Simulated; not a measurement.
# RbPt2: a trial structure relaxed, part 2 of 3

Aim: relax RbPt2 from this start, YCd2 type (P-3m1, No. 164), and see where it ends.

DFT PBE, scalar-relativistic, plane waves, PAW. The steps go on from the part before.

## Step 3: A loose first relaxation

Contents of input.yaml:

```yaml
crystal:
  lattice:
    - [4.8170999404, 0.0, 0.0]
    - [-2.4085499702, 4.171730921, 0.0]
    - [0.0, 0.0, 3.4544573822]
  atoms:
    - { symbol: Rb, position: [0.0, 0.0, 0.0] }
    - { symbol: Pt, position: [0.3333333333, 0.6666666667, 0.4783] }
    - { symbol: Pt, position: [0.6666666667, 0.3333333333, 0.5217] }
basis:
  ecutwfc: 420
kpoints:
  mp_grid: { grid: [6, 6, 6] }
hamiltonian:
  xc: pbe
scf:
  occupations: { method: gaussian, width: 0.1 }
  lower_state_search: "off"
output:
  forces: true
  stress: true
  eigenvalues: true
relax:
  adjacent_minimum: "off"
  f_tol: 0.04
  max_steps: 70
  cell: { stress_tol: 0.4 }
```

Command:

```console
> dft run input.yaml --threads 1 --pin off --max-ram 2560MiB --backend cpu --events-out ev --progress --plain --runs-dir out
```

The log of the run:

```text
Warning: RAYON_NUM_THREADS=1 ignored (pool sized by the plan → 1); use --threads N
Engine: dft, x86_64-unknown-linux-gnu
Pseudopotentials: kind: paw
Pseudopotential: Rb, paw, valence charge 9, recommended cutoff 420 eV (normal), Rb.paw
Pseudopotential: Pt, paw, valence charge 18, recommended cutoff 420 eV (normal), Pt.paw
Functional definition: PBE
  parameter kappa = 0.804
  parameter beta = 0.06672455060314922
  exchange = pbe_x(kappa = kappa, mu = beta*pi^2/3)
  correlation = pbe_c(beta = beta)
Crystal: 3 atoms, lattice volume = 69.420 Å³
Basis set: ecut = 420 eV, 1307 PW (Γ), exchange–correlation on 72×72×48 points (8 copies of the dense FFT grid, shifted against one another)
Bands: 27, of which v1, the nominal top of the filled ones, is band 23 counted from 1 (22 counted from 0)
Symmetry: 12 space group operations
Space group: P-3m1 (ITA 164), of the structure as read, at distance tolerance 4.1e-5 Å
k-points: 34 of 216
Non-local potential: Rb, projectors of the file, l = 0: 3, l = 1: 2, l = 2: 2
Non-local potential: Pt, projectors of the file, l = 0: 3, l = 1: 2, l = 2: 2, l = 3: 1
PAW form: soft (Blöchl's): semilocal exchange-correlation on the pseudo side does not see the compensation charge
PAW one-centre angular grid: Rb, 110 points (default); XC on 64 Gauss nodes
PAW one-centre angular grid: Pt, 590 points (default); XC on 64 Gauss nodes
Initial density: superposition of atomic densities (neutral atoms: chi_scale 0, normalization atom), corrected by the library's trained network
Initial wavefunctions: pseudopotential atomic-orbital guess
Functional: x = pbe(κ = 0.804, μ = 0.2195149727645171), c = pbe(β = 0.06672455060314922)
SCF iter   1: F=—  HF=-28311.575695 eV  |F-HF|=—  |Δ(HF+E_count)|=         —  Δρ=1.07e-2  dr2=3.68e-2  ethr=1.77e-3  ⟨swp⟩=5.9  Hψ=4021  notcnv=0
preconditioner: auto → Kerker (q_TF=auto, 2.538 Å⁻¹)  [metal: Δε(μ)=0.061 eV  Ē_g=7.330 eV  σ=0.100 eV  W_gap=0.33  n_scr=20 (ndim 8)  ℏωp=23.2 eV  f_vac=0.000  D(μ)=2.00/eV (n_scr^D=8)]
SCF iter   2: F=—  HF=-28311.568720 eV  |F-HF|=—  |Δ(HF+E_count)|=   6.98e-3  Δρ=5.63e-3  dr2=1.24e-2  ethr=8.17e-5  ⟨swp⟩=1.0  Hψ=1190  notcnv=0
SCF iter   3: F=—  HF=-28311.565256 eV  |F-HF|=—  |Δ(HF+E_count)|=   3.46e-3  Δρ=7.18e-4  dr2=4.32e-4  ethr=2.76e-5  ⟨swp⟩=2.5  Hψ=1376  notcnv=0
SCF iter   4: F=—  HF=-28311.565181 eV  |F-HF|=—  |Δ(HF+E_count)|=   7.53e-5  Δρ=2.78e-4  dr2=1.10e-4  ethr=9.60e-7  ⟨swp⟩=2.5  Hψ=1492  notcnv=0
SCF iter   5: F=—  HF=-28311.565154 eV  |F-HF|=—  |Δ(HF+E_count)|=   2.70e-5  Δρ=1.13e-4  dr2=2.10e-5  ethr=2.44e-7  ⟨swp⟩=1.5  Hψ=1085  notcnv=0
SCF iter   6: F=—  HF=-28311.565150 eV  |F-HF|=—  |Δ(HF+E_count)|=   3.89e-6  Δρ=3.64e-5  dr2=1.40e-6  ethr=4.66e-8  ⟨swp⟩=2.1  Hψ=1237  notcnv=0
SCF iter   7: F=-28311.565150 eV  HF=-28311.565150 eV  |F-HF|=1.82e-8  |Δ(HF+E_count)|=   2.22e-7  Δρ=9.46e-6  dr2=7.11e-8  ethr=2.22e-10  ⟨swp⟩=5.1  Hψ=4154  notcnv=0
SCF 1 converged in 7 iterations: F = -28311.565150 eV  dr2 = 7.11e-8
relax step   1: F+E_penalty+E_count = -28311.56515034 eV  Δ(F+E_penalty+E_count) = +0.000e0 eV  max|allowed force component| = 4.305e-1 eV/Å  Δτ_max = 0.0000 Å  P = -1.386 GPa  Ω = 69.420 Å³  (7 SCF iters, dr2 threshold 1.00e-7 eV, accepted)
Crystal: 3 atoms, lattice volume = 67.669 Å³
Basis set: ecut = 420 eV, 1277 PW (Γ), exchange–correlation on 72×72×48 points (8 copies of the dense FFT grid, shifted against one another)
Initial density: handed on by an earlier stage of this run
Initial wavefunctions: those handed on with the density
iter 1 solved again at ethr=6.33e-4 eV; its pass at ethr=3.10e-3 eV (dr2=2.85e-1 eV) is discarded
SCF iter   1: F=—  HF=-28311.641311 eV  |F-HF|=—  |Δ(HF+E_count)|=         —  Δρ=3.00e-2  dr2=2.93e-1  ethr=6.33e-4  ⟨swp⟩=1.0  Hψ=4794  notcnv=0
preconditioner: auto → Kerker (q_TF=auto, 2.549 Å⁻¹)  [metal: Δε(μ)=0.101 eV  Ē_g=7.418 eV  σ=0.100 eV  W_gap=0.50  n_scr=20 (ndim 8)  ℏωp=23.5 eV  f_vac=0.000  D(μ)=1.73/eV (n_scr^D=8)]
SCF iter   2: F=—  HF=-28311.571138 eV  |F-HF|=—  |Δ(HF+E_count)|=   7.02e-2  Δρ=1.60e-2  dr2=8.71e-2  ethr=6.33e-4  ⟨swp⟩=2.0  Hψ=982  notcnv=0
SCF iter   3: F=—  HF=-28311.543661 eV  |F-HF|=—  |Δ(HF+E_count)|=   2.75e-2  Δρ=1.25e-3  dr2=5.68e-4  ethr=1.94e-4  ⟨swp⟩=2.0  Hψ=1416  notcnv=0
SCF iter   4: F=—  HF=-28311.543815 eV  |F-HF|=—  |Δ(HF+E_count)|=   1.54e-4  Δρ=2.66e-4  dr2=5.71e-5  ethr=1.26e-6  ⟨swp⟩=2.2  Hψ=1675  notcnv=0
SCF iter   5: F=—  HF=-28311.543813 eV  |F-HF|=—  |Δ(HF+E_count)|=   2.28e-6  Δρ=8.43e-5  dr2=6.67e-6  ethr=1.27e-7  ⟨swp⟩=2.1  Hψ=1274  notcnv=0
SCF iter   6: F=—  HF=-28311.543814 eV  |F-HF|=—  |Δ(HF+E_count)|=   5.64e-7  Δρ=2.13e-5  dr2=4.00e-7  ethr=1.48e-8  ⟨swp⟩=2.0  Hψ=1253  notcnv=0
SCF iter   7: F=-28311.543813 eV  HF=-28311.543814 eV  |F-HF|=1.18e-8  |Δ(HF+E_count)|=   2.66e-8  Δρ=6.12e-6  dr2=3.43e-8  ethr=6.67e-10  ⟨swp⟩=5.2  Hψ=3626  notcnv=0
SCF 2 converged in 7 iterations: F = -28311.543813 eV  dr2 = 3.43e-8
relax step   2: F+E_penalty+E_count = -28311.54381349 eV  Δ(F+E_penalty+E_count) = +2.134e-2 eV  max|allowed force component| = 5.897e-1 eV/Å  Δτ_max = 0.1774 Å  P = +0.453 GPa  Ω = 67.669 Å³  energy of the carried Pulay correction = +3.320e-4 eV  (7 SCF iters, dr2 threshold 3.00e-7 eV, rejected (line search))
Crystal: 3 atoms, lattice volume = 68.146 Å³
iter 1 solved again at ethr=2.08e-4 eV; its pass at ethr=3.10e-3 eV (dr2=9.38e-2 eV) is discarded
SCF iter   1: F=—  HF=-28311.639506 eV  |F-HF|=—  |Δ(HF+E_count)|=         —  Δρ=1.79e-2  dr2=9.68e-2  ethr=2.08e-4  ⟨swp⟩=1.0  Hψ=4180  notcnv=0
preconditioner: auto → Kerker (q_TF=auto, 2.546 Å⁻¹)  [metal: Δε(μ)=0.086 eV  Ē_g=7.414 eV  σ=0.100 eV  W_gap=0.45  n_scr=20 (ndim 8)  ℏωp=23.4 eV  f_vac=0.000  D(μ)=1.74/eV (n_scr^D=8)]
SCF iter   2: F=—  HF=-28311.615590 eV  |F-HF|=—  |Δ(HF+E_count)|=   2.39e-2  Δρ=9.68e-3  dr2=3.05e-2  ethr=2.08e-4  ⟨swp⟩=1.0  Hψ=918  notcnv=0
SCF iter   3: F=—  HF=-28311.605867 eV  |F-HF|=—  |Δ(HF+E_count)|=   9.72e-3  Δρ=7.48e-4  dr2=1.67e-4  ethr=6.78e-5  ⟨swp⟩=2.0  Hψ=1314  notcnv=0
SCF iter   4: F=—  HF=-28311.605951 eV  |F-HF|=—  |Δ(HF+E_count)|=   8.48e-5  Δρ=1.65e-4  dr2=2.09e-5  ethr=3.71e-7  ⟨swp⟩=2.0  Hψ=1515  notcnv=0
SCF iter   5: F=—  HF=-28311.605941 eV  |F-HF|=—  |Δ(HF+E_count)|=   1.06e-5  Δρ=5.74e-5  dr2=2.32e-6  ethr=4.64e-8  ⟨swp⟩=2.0  Hψ=1172  notcnv=0
SCF iter   6: F=—  HF=-28311.605939 eV  |F-HF|=—  |Δ(HF+E_count)|=   2.06e-6  Δρ=1.14e-5  dr2=8.09e-8  ethr=5.15e-9  ⟨swp⟩=2.0  Hψ=1273  notcnv=0
SCF iter   7: F=—  HF=-28311.605939 eV  |F-HF|=—  |Δ(HF+E_count)|=   1.88e-8  Δρ=3.32e-6  dr2=1.18e-8  ethr=1.80e-10  ⟨swp⟩=2.8  Hψ=1658  notcnv=0
SCF iter   8: F=-28311.605939 eV  HF=-28311.605939 eV  |F-HF|=2.18e-11  |Δ(HF+E_count)|=   1.38e-9  Δρ=9.86e-7  dr2=1.04e-9  ethr=4.27e-12  ⟨swp⟩=5.0  Hψ=3371  notcnv=0
the search or the solves at the SCF's close seem to have found levels that the self-consistency loop had missed (the run counts 1). By its estimate they hold under 1e-12 electrons; where the run keeps them, the occupations were computed again with them
SCF 3 converged in 8 iterations: F = -28311.605939 eV  dr2 = 1.04e-9
relax step   3: F+E_penalty+E_count = -28311.60593881 eV  Δ(F+E_penalty+E_count) = -4.079e-2 eV  max|allowed force component| = 1.156e-3 eV/Å  Δτ_max = 0.0752 Å  P = -0.006 GPa  Ω = 68.146 Å³  energy of the carried Pulay correction = +2.406e-4 eV  (8 SCF iters, accepted)
[... from here on, the SCF cycles and remarks between the steps are left out ...]
relax step   4: F+E_penalty+E_count = -28311.60810275 eV  Δ(F+E_penalty+E_count) = -2.164e-3 eV  max|allowed force component| = 8.080e-3 eV/Å  Δτ_max = 0.0011 Å  P = +0.217 GPa  Ω = 68.241 Å³  energy of the carried Pulay correction = +2.226e-4 eV  (6 SCF iters, dr2 threshold 3.00e-7 eV, accepted)
relax step   5: F+E_penalty+E_count = -28311.61232602 eV  Δ(F+E_penalty+E_count) = -4.223e-3 eV  max|allowed force component| = 1.061e-2 eV/Å  Δτ_max = 0.0004 Å  P = +0.303 GPa  Ω = 68.580 Å³  energy of the carried Pulay correction = +1.582e-4 eV  (6 SCF iters, dr2 threshold 3.00e-7 eV, accepted)
relax step   6: F+E_penalty+E_count = -28311.63962734 eV  Δ(F+E_penalty+E_count) = -2.730e-2 eV  max|allowed force component| = 5.408e-3 eV/Å  Δτ_max = 0.0009 Å  P = +0.516 GPa  Ω = 69.776 Å³  energy of the carried Pulay correction = -6.661e-5 eV  (6 SCF iters, dr2 threshold 3.00e-7 eV, accepted)
relax step   7: F+E_penalty+E_count = -28311.74636777 eV  Δ(F+E_penalty+E_count) = -1.067e-1 eV  max|allowed force component| = 9.188e-3 eV/Å  Δτ_max = 0.0019 Å  P = +0.792 GPa  Ω = 71.378 Å³  energy of the carried Pulay correction = -3.617e-4 eV  (7 SCF iters, dr2 threshold 3.00e-7 eV, accepted)
relax step   8: F+E_penalty+E_count = -28311.93762323 eV  Δ(F+E_penalty+E_count) = -1.913e-1 eV  max|allowed force component| = 6.921e-2 eV/Å  Δτ_max = 0.0086 Å  P = +1.673 GPa  Ω = 71.982 Å³  energy of the carried Pulay correction = -4.711e-4 eV  (7 SCF iters, dr2 threshold 3.00e-7 eV, accepted)
relax step   9: F+E_penalty+E_count = -28312.12683798 eV  Δ(F+E_penalty+E_count) = -1.892e-1 eV  max|allowed force component| = 3.712e-2 eV/Å  Δτ_max = 0.0037 Å  P = +2.090 GPa  Ω = 72.719 Å³  energy of the carried Pulay correction = -6.035e-4 eV  (7 SCF iters, dr2 threshold 3.00e-7 eV, accepted)
relax step  10: F+E_penalty+E_count = -28312.25898566 eV  Δ(F+E_penalty+E_count) = -1.321e-1 eV  max|allowed force component| = 1.747e-2 eV/Å  Δτ_max = 0.0021 Å  P = +0.856 GPa  Ω = 74.265 Å³  energy of the carried Pulay correction = -8.767e-4 eV  (7 SCF iters, dr2 threshold 3.00e-7 eV, accepted)
relax step  11: F+E_penalty+E_count = -28312.29959211 eV  Δ(F+E_penalty+E_count) = -4.061e-2 eV  max|allowed force component| = 2.085e-2 eV/Å  Δτ_max = 0.0035 Å  P = +0.183 GPa  Ω = 74.685 Å³  energy of the carried Pulay correction = -9.499e-4 eV  (6 SCF iters, dr2 threshold 3.00e-7 eV, accepted)
relax step  12: F+E_penalty+E_count = -28312.30313551 eV  Δ(F+E_penalty+E_count) = -3.543e-3 eV  max|allowed force component| = 1.287e-6 eV/Å  Δτ_max = 0.0018 Å  P = -0.089 GPa  Ω = 74.958 Å³  energy of the carried Pulay correction = -9.973e-4 eV  (5 SCF iters, dr2 threshold 3.00e-7 eV, accepted)
relax step  13: F+E_penalty+E_count = -28312.29148459 eV  Δ(F+E_penalty+E_count) = +1.165e-2 eV  max|allowed force component| = 3.167e-1 eV/Å  Δτ_max = 0.0283 Å  P = -0.103 GPa  Ω = 74.958 Å³  energy of the carried Pulay correction = -9.973e-4 eV  (7 SCF iters, rejected (line search))
relax step  14: F+E_penalty+E_count = -28312.30313556 eV  Δ(F+E_penalty+E_count) = -5.099e-8 eV  max|allowed force component| = 1.286e-4 eV/Å  Δτ_max = 0.0000 Å  P = -0.088 GPa  Ω = 74.958 Å³  energy of the carried Pulay correction = -9.973e-4 eV  (5 SCF iters, accepted)
relax step  15: F+E_penalty+E_count = -28312.51057065 eV  Δ(F+E_penalty+E_count) = -2.074e-1 eV  max|allowed force component| = 1.241e-4 eV/Å  Δτ_max = 0.0000 Å  P = +3.548 GPa  Ω = 74.958 Å³  stress off target by 9.94e0 GPa  SCF on the basis re-selected at this cell (its energy is not comparable with the rows above)  (7 SCF iters)
relax step  16: F+E_penalty+E_count = -28312.67313322 eV  Δ(F+E_penalty+E_count) = -1.626e-1 eV  max|allowed force component| = 3.249e-3 eV/Å  Δτ_max = 0.0003 Å  P = +2.569 GPa  Ω = 77.301 Å³  energy of the carried Pulay correction = -3.138e-4 eV  (7 SCF iters, dr2 threshold 3.00e-7 eV, accepted)
relax step  17: F+E_penalty+E_count = -28312.80051873 eV  Δ(F+E_penalty+E_count) = -1.274e-1 eV  max|allowed force component| = 9.180e-6 eV/Å  Δτ_max = 0.0003 Å  P = +2.013 GPa  Ω = 79.356 Å³  energy of the carried Pulay correction = -6.346e-4 eV  (6 SCF iters, dr2 threshold 3.00e-7 eV, accepted)
relax step  18: F+E_penalty+E_count = -28312.89508098 eV  Δ(F+E_penalty+E_count) = -9.456e-2 eV  max|allowed force component| = 1.889e-4 eV/Å  Δτ_max = 0.0000 Å  P = +1.474 GPa  Ω = 81.407 Å³  energy of the carried Pulay correction = -1.039e-3 eV  (6 SCF iters, dr2 threshold 3.00e-7 eV, accepted)
relax step  19: F+E_penalty+E_count = -28312.95188073 eV  Δ(F+E_penalty+E_count) = -5.680e-2 eV  max|allowed force component| = 1.594e-4 eV/Å  Δτ_max = 0.0000 Å  P = +0.533 GPa  Ω = 83.856 Å³  energy of the carried Pulay correction = -1.704e-3 eV  (7 SCF iters, dr2 threshold 3.00e-7 eV, accepted)
relax step  20: F+E_penalty+E_count = -28312.96411368 eV  Δ(F+E_penalty+E_count) = -1.223e-2 eV  max|allowed force component| = 1.658e-3 eV/Å  Δτ_max = 0.0002 Å  P = +0.063 GPa  Ω = 85.498 Å³  energy of the carried Pulay correction = -2.170e-3 eV  (6 SCF iters, dr2 threshold 3.00e-7 eV, accepted)
relax step  21: F+E_penalty+E_count = -28312.99891914 eV  Δ(F+E_penalty+E_count) = -3.481e-2 eV  max|allowed force component| = 1.689e-3 eV/Å  Δτ_max = 0.0000 Å  P = +0.738 GPa  Ω = 85.498 Å³  stress off target by 1.54e0 GPa  SCF on the basis re-selected at this cell (its energy is not comparable with the rows above)  (6 SCF iters)
relax step  22: F+E_penalty+E_count = -28313.00846013 eV  Δ(F+E_penalty+E_count) = -9.541e-3 eV  max|allowed force component| = 2.696e-4 eV/Å  Δτ_max = 0.0002 Å  P = +0.194 GPa  Ω = 87.012 Å³  energy of the carried Pulay correction = -2.274e-4 eV  (6 SCF iters, dr2 threshold 3.00e-7 eV, accepted)
relax step  23: F+E_penalty+E_count = -28313.01043565 eV  Δ(F+E_penalty+E_count) = -1.976e-3 eV  max|allowed force component| = 1.307e-3 eV/Å  Δτ_max = 0.0001 Å  P = +0.344 GPa  Ω = 87.795 Å³  energy of the carried Pulay correction = -2.864e-4 eV  (6 SCF iters, dr2 threshold 3.00e-7 eV, accepted)
relax step  24: F+E_penalty+E_count = -28313.01101547 eV  Δ(F+E_penalty+E_count) = -5.798e-4 eV  max|allowed force component| = 2.806e-4 eV/Å  Δτ_max = 0.0001 Å  P = -0.009 GPa  Ω = 88.108 Å³  energy of the carried Pulay correction = -3.839e-4 eV  (5 SCF iters, dr2 threshold 3.00e-7 eV, accepted)
Basis set: ecut = 420 eV, 1729 PW (Γ), exchange–correlation on 60×60×80 points (8 copies of the dense FFT grid, shifted against one another)
iter 1 solved again at ethr=5.09e-7 eV; its pass at ethr=3.10e-3 eV (dr2=2.29e-4 eV) is discarded
SCF iter   1: F=—  HF=-28313.011261 eV  |F-HF|=—  |Δ(HF+E_count)|=         —  Δρ=7.07e-5  dr2=3.55e-7  ethr=5.09e-7  ⟨swp⟩=3.2  Hψ=6282  notcnv=0
eigensolver tolerance schedule: the retry pair's looser diagonalisation over-reported the residual by 643.05 of it (diagonalisation noise at 0.12 of the residual, at the tolerance the schedule requests for it); recorded, not acted on — ethr = c·dr2/N_el stays at c = 1.0e-1
preconditioner: auto → LDOS  [metal: Δε(μ)=0.005 eV  Ē_g=7.575 eV  σ=0.100 eV  W_gap=0.03  n_scr=22 (ndim 8)  ℏωp=20.6 eV  f_vac=0.103  D(μ)=8.77/eV (n_scr^D=108)  β→1.0]
SCF iter   2: F=—  HF=-28313.011353 eV  |F-HF|=—  |Δ(HF+E_count)|=   9.24e-5  Δρ=1.59e-5  dr2=8.02e-8  ethr=7.90e-10  ⟨swp⟩=2.9  Hψ=1869  notcnv=0
SCF iter   3: F=—  HF=-28313.011353 eV  |F-HF|=—  |Δ(HF+E_count)|=   6.41e-8  Δρ=9.44e-6  dr2=3.34e-8  ethr=1.78e-10  ⟨swp⟩=2.9  Hψ=1855  notcnv=0
SCF iter   4: F=—  HF=-28313.011353 eV  |F-HF|=—  |Δ(HF+E_count)|=   4.47e-8  Δρ=2.20e-6  dr2=1.97e-9  ethr=7.43e-11  ⟨swp⟩=1.0  Hψ=918  notcnv=0
SCF iter   5: F=-28313.011353 eV  HF=-28313.011353 eV  |F-HF|=5.09e-11  |Δ(HF+E_count)|=   3.72e-9  Δρ=5.57e-7  dr2=1.99e-10  ethr=4.27e-12  ⟨swp⟩=4.2  Hψ=3114  notcnv=0
SCF 25 converged in 5 iterations: F = -28313.011353 eV  dr2 = 1.99e-10
relax step  25: F+E_penalty+E_count = -28313.01135325 eV  Δ(F+E_penalty+E_count) = -3.378e-4 eV  max|allowed force component| = 3.133e-4 eV/Å  Δτ_max = 0.0000 Å  P = -0.017 GPa  Ω = 88.108 Å³  stress off target by 1.97e-2 GPa  SCF on the basis re-selected at this cell (its energy is not comparable with the rows above)  (5 SCF iters)
basis re-selected at this cell: Δ(F+E_penalty+E_count) = -3.378e-4 eV, ΔP = -0.008 GPa vs the last step (what re-selecting the basis moved, of the pressure what is left beyond the Pulay correction that the steps carried, after the strain that the cell walked since its last selection, with what the two solves' SCF thresholds leave and, on support functions, any second-order correction that the steps lacked; it is no measure of the basis error at this ecutwfc). The dense FFT grid was sized anew with the basis: this SCF ran on 30×30×40 points, the steps before it on 30×30×36, so part of this shift can come from that change (see relax.cell in the input reference). This SCF's stress stands 1.97e-2 GPa from its target on what of the cell is left free (relax.cell.stress_tol is 4.00e-1 GPa) and its largest allowed force component is 3.13e-4 eV/Å (relax.f_tol is 4.00e-2 eV/Å): within both
SCF converged after 5 iterations
Free energy (F): -28313.011353 eV
Harris-Foulkes:  -28313.011353 eV  (|F-HF|=5.09e-11)
Internal energy: -28312.967518 eV  (E = F + TS)
E sigma→0 (E₀):  -28312.989436 eV
Entropy (-TS):   -0.043835 eV (-14.612 meV/atom)
Fermi energy:    8.914364 eV
--- Per-component energies (eV) ---
  E_band       = -776.116445
  E_kinetic    = 1467.992654
  E_local      = -6534.123531  (includes V_loc(G=0)·N_el)
  E_nonlocal   = 573.765555
  E_hartree    = 2537.291095
  E_xc         = -652.925079
  E_vxc        = -740.559172  (∫ρ·V_xc dr)
  E_paw        = -21527.387235  (= ΣΔE_a)
  E_vpaw       = -617.773725  (= ΣTr[D̂ρ^β])
  E_aug_tail   = 0.000402  (compensation charges beyond the density's cutoff)
  E_ewald      = -4177.581378
  E_smearing   = -0.043835  (= −TS)
  E_closure    = 0.000000  (closes the sum)
  Σ components = -28313.011353   (vs F -28313.011353, Δ=0.00e0)
--- Forces (eV/Å), atoms counted from 1 ---
  atom   1  Rb    -0.00000000     0.00000000     0.00000000
  atom   2  Pt    -0.00000000     0.00000000    -0.00031328
  atom   3  Pt    -0.00000000    -0.00000000     0.00031328
  max |Σ_I F_I| component: 3.70e-17 eV/Å
--- Stress (GPa, compression-positive) ---
       -0.019666       0.000000      -0.000000
        0.000000      -0.019666       0.000000
       -0.000000       0.000000      -0.010944
  P = ⅓ Tr σ = -0.0168 GPa (-0.168 kbar)
--- Band table (eV; the first three rows and the last of 34) ---
  k-point 0: bands = ["-88.7152", "-88.6431", "-43.3229", "-43.3229", "-42.8313", "-42.8313", "-42.5952", "-42.4835", "-17.4004", "-1.4845", "-1.4302", "-1.4302", "2.9985", "6.0596", "6.0596", "6.0669", "6.0669", "6.0960", "6.4874", "6.4874", "8.3005", "8.3052", "8.3052", "11.5745", "13.0288", "14.6460", "14.6460"]
  k-point 1: bands = ["-88.7152", "-88.6431", "-43.3229", "-43.3229", "-42.8313", "-42.8313", "-42.5952", "-42.4835", "-17.4000", "-1.5183", "-1.4298", "-1.4298", "3.0920", "6.0483", "6.0483", "6.0697", "6.0697", "6.2028", "6.4737", "6.4737", "8.3201", "8.3247", "8.3247", "10.6530", "13.7674", "14.8366", "14.8366"]
  k-point 2: bands = ["-88.7152", "-88.6431", "-43.3229", "-43.3229", "-42.8313", "-42.8313", "-42.5952", "-42.4835", "-17.3994", "-1.5833", "-1.4290", "-1.4290", "3.2780", "6.0301", "6.0301", "6.0712", "6.0712", "6.4471", "6.4471", "6.4992", "8.3599", "8.3630", "8.3630", "9.4516", "14.5382", "15.3587", "15.3587"]
  k-point 33: bands = ["-88.6792", "-88.6792", "-43.3763", "-43.0791", "-43.0791", "-42.7756", "-42.5394", "-42.5394", "-17.3750", "-1.6640", "-1.6640", "-1.4576", "4.0723", "4.9632", "4.9632", "5.4195", "6.8795", "6.8795", "7.4096", "7.4096", "8.9982", "8.9982", "9.0289", "10.2491", "10.9783", "12.7256", "12.7256"]
--- Relaxed structure (22 steps of the walk, 20 accepted, 3 SCFs on fresh bases) ---
  F+E_penalty+E_count = -28313.01135325 eV   max|allowed force component| = 3.133e-4 eV/Å   (the final SCF, on the basis selected at the relaxed cell)
  cell:  # Å, volume = 88.1080 Å³
    - [4.326791109595988, 6.856700304148807e-33, 2.9109367079082777e-16]
    - [-2.163395554797994, 3.7471110177787854, -1.4554683539541389e-16]
    - [2.0875022158791591e-16, 4.124566242863315e-33, 5.434418008889703]
  atoms:
    - { symbol: Rb, position: [1.7126591318842234e-35, -2.8340921694937614e-34, 2.6154666578320445e-20] }
    - { symbol: Pt, position: [0.3333333333333333, 0.6666666666666666, 0.5000076125662601] }
    - { symbol: Pt, position: [0.6666666666666666, 0.3333333333333333, 0.49999238743373964] }
```

Wall time 45 s (1 thread of Intel Xeon 6975P-C (Granite Rapids), shared host); peak memory 0.44 GiB.

Relaxation path:

| step | E - E(step 1) (eV/cell) | largest force component (eV/Å) | pressure (GPa) | volume (Å³) |
| --- | --- | --- | --- | --- |
| 1 | 0.0000 | 0.4305 | -1.39 | 69.42 |
| 2 | 0.0213 | 0.5897 | 0.45 | 67.67 |
| 3 | -0.0408 | 0.0012 | -0.01 | 68.15 |
| 4 | -0.0430 | 0.0081 | 0.22 | 68.24 |
| 5 | -0.0472 | 0.0106 | 0.30 | 68.58 |
| 6 | -0.0745 | 0.0054 | 0.52 | 69.78 |
| 7 | -0.1812 | 0.0092 | 0.79 | 71.38 |
| 8 | -0.3725 | 0.0692 | 1.67 | 71.98 |
| 9 | -0.5617 | 0.0371 | 2.09 | 72.72 |
| 10 | -0.6938 | 0.0175 | 0.86 | 74.27 |
| 11 | -0.7344 | 0.0209 | 0.18 | 74.68 |
| 12 | -0.7380 | 0.0000 | -0.09 | 74.96 |
| 13 | -0.7263 | 0.3167 | -0.10 | 74.96 |
| 14 | -0.7380 | 0.0001 | -0.09 | 74.96 |
| 15 | -0.9454 | 0.0001 | 3.55 | 74.96 |
| 16 | -1.1080 | 0.0032 | 2.57 | 77.30 |
| 17 | -1.2354 | 0.0000 | 2.01 | 79.36 |
| 18 | -1.3299 | 0.0002 | 1.47 | 81.41 |
| 19 | -1.3867 | 0.0002 | 0.53 | 83.86 |
| 20 | -1.3990 | 0.0017 | 0.06 | 85.50 |
| 21 | -1.4338 | 0.0017 | 0.74 | 85.50 |
| 22 | -1.4433 | 0.0003 | 0.19 | 87.01 |
| 23 | -1.4453 | 0.0013 | 0.34 | 87.79 |
| 24 | -1.4459 | 0.0003 | -0.01 | 88.11 |
| 25 | -1.4462 | 0.0003 | -0.02 | 88.11 |

Step 1 is the start. Steps 15, 21, 25 each repeat the geometry before them on a plane-wave basis chosen anew, so the energy can jump there without any move. Steps 2, 13 were tried and not accepted.

|  | before | after | change |
| --- | --- | --- | --- |
| a (Å) | 4.817 | 4.327 | -10.2 % |
| b (Å) | 4.817 | 4.327 | -10.2 % |
| c (Å) | 3.454 | 5.434 | +57.3 % |
| volume (Å³/atom) | 23.14 | 29.37 | +26.9 % |
| shortest distance (Å) | 2.785 | 2.498 | -10.3 % |
| space group (0.01 Å) | P-3m1 | P6/mmm | changed |

(Part 2 of 3 ends here.)
